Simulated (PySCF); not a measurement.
**SnTe (SMILES [Sn][Te]) at 6 levels**

Wanted: a comparison of 6 runs (PBE/STO-6G, SVWN5/STO-6G, BCCD(T)/STO-6G, CCSDT(Q)/STO-6G, NEVPT2(2,2)/STO-6G, QCISD(T)/STO-6G) of SnTe. The job is set up through a Python script.

Program for the calculation: PySCF 2.14.0.

8 further runs of the same task are left out: 8 set aside as unsound or not needed.

### 1 The system as given

SnTe: 2 atoms, total charge 0, spin state singlet. SMILES: `[Sn][Te]`. Geometry: relaxed at PBE0-D4/def2-TZVP.

Bond lengths: Sn1–Te2 2.518 Å.

### 2 A single-point energy at PBE/STO-6G (run 1)

Contents of input.py:

```python
from pyscf import gto, dft

mol = gto.Mole()
mol.atom = '''
Sn     0.000000     0.000000     0.017839
Te     0.000000     0.000000     4.775962
'''
mol.unit = 'bohr'
mol.verbose = 3
mol.basis = 'sto-6g'
mol.charge = 0
mol.max_memory = 1860
mol.build()

ks = dft.RKS(mol, xc='pbe')
ks.grids.level = 5
ks.conv_tol = 1e-10
ks.kernel()
if not ks.converged:
    ks = ks.newton().run(ks.mo_coeff, ks.mo_occ)

energy = ks.e_tot
print('E(%s) = %.9f' % ('PBE', energy))
```

Run with:

```sh
$ OMP_NUM_THREADS=1 python input.py
```

The program printed:

```text
converged SCF energy = -12578.3198634923
E(PBE) = -12578.319863492
```

Run time: 11 s. Hardware: 1 thread of Arm Neoverse V1, shared host; peak memory 0.31 GiB.

### 3 A single-point energy at SVWN5/STO-6G (run 2)

Contents of mol.xyz:

```xyz
2

Sn     0.000000     0.000000     0.009440
Te     0.000000     0.000000     2.527330
```

Contents of job.py:

```python
# SnTe
from pyscf import gto, dft

molecule = gto.M(
    atom='mol.xyz',
    verbose=3,
    max_memory=1860,
    charge=0,
    basis='sto-6g',
)

mf = dft.RKS(molecule, xc='svwn')
mf.grids.level = 5
mf.conv_tol = 1e-10
mf.kernel()
if not mf.converged:
    mf = mf.newton().run(mf.mo_coeff, mf.mo_occ)

e_tot = mf.e_tot
print('Final energy', e_tot)
```

Run with:

```sh
$ OMP_NUM_THREADS=1 python job.py
```

The program printed:

```text
converged SCF energy = -12567.5817049252
Final energy -12567.581704925205
```

It took 8.4 s on 1 thread of Arm Neoverse V1, shared host; peak memory 0.18 GiB.

Runs 3 to 5 aren't shown in full; the table further down has their settings and results.

### 4 A single-point energy at QCISD(T)/STO-6G (run 6)

Contents of input.py:

```python
from pyscf import gto, scf, cc

system = gto.Mole()
system.atom = '''
Sn       0.000000       0.000000       0.009440
Te       0.000000       0.000000       2.527330
'''
system.max_memory = 1860
system.charge = 0
system.basis = 'sto-6g'
system.verbose = 3
system.build()

myscf = scf.RHF(system)
myscf.conv_tol = 1e-10
myscf.kernel()
if not myscf.converged:
    myscf = myscf.newton().run(myscf.mo_coeff, myscf.mo_occ)

mycc = cc.QCISD(myscf, frozen=36)
mycc.kernel()
e_t = mycc.qcisd_t()
e_final = mycc.e_tot + e_t
print(f'total energy: {e_final:.8f} hartree')
```

Run with:

```sh
$ OMP_NUM_THREADS=1 python input.py
```

The program printed:

```text
converged SCF energy = -12575.0769634799
E(QCISD) = -12575.14712157666  E_corr = -0.07015809672131218
QCISD(T) correction = -0.00448766349979147
total energy: -12575.15160924 hartree
```

It took 6.6 s on 1 thread of Arm Neoverse V1, shared host; peak memory 0.12 GiB.

### 5 The series

| run | level | integration grid | frozen core orbitals | energy (Eh) | dipole moment (D) of the reference | HOMO energy (eV) | LUMO energy (eV) | wall time |
| --- | --- | --- | --- | --- | --- | --- | --- | --- |
| 1 | PBE/STO-6G | 5 | – | -12578.319863 | 2.67 | -3.06 | -0.34 | 11 s |
| 2 | SVWN5/STO-6G | 5 | – | -12567.581705 | 2.59 | -3.21 | -0.53 | 8.4 s |
| 3 | BCCD(T)/STO-6G | – | 36 | -12575.149684 | – | – | – | 7.2 s |
| 4 | CCSDT(Q)/STO-6G | – | 36 | -12575.150946 | 4.23 | -5.69 | 3.64 | 18 s |
| 5 | NEVPT2(2,2)/STO-6G | – | – | -12575.133345 | 4.23 | -5.69 | 3.64 | 7.8 s |
| 6 | QCISD(T)/STO-6G | – | 36 | -12575.151609 | 4.23 | -5.69 | 3.64 | 6.6 s |

### 6 Outcome

| quantity | value |
| --- | --- |
| run 6: total energy | -12575.15161 Eh |
| run 6: dipole moment (Hartree–Fock density) | 4.23 D |
| run 6: HOMO energy (Hartree–Fock orbitals) | -5.69 eV |
| run 6: LUMO energy (Hartree–Fock orbitals) | 3.64 eV |
| run 6: HOMO–LUMO gap (Hartree–Fock orbitals) | 9.33 eV |
| run 6: correlation energy (36 core orbitals frozen) | -74.6 mEh |
| run 6: (T) correction | -4.49 mEh |
| run 6: T1 diagnostic | 0.026 |

In words: Totals of different functionals can't be ranked against each other. In runs 1, 2, 3, 4, 5, 6 the basis is minimal, so the values are rough. In runs 1, 2, 3, 4, 5, 6 relativity is left out where basis or elements ask for it. All runs together took 59 s, the longest 18 s.
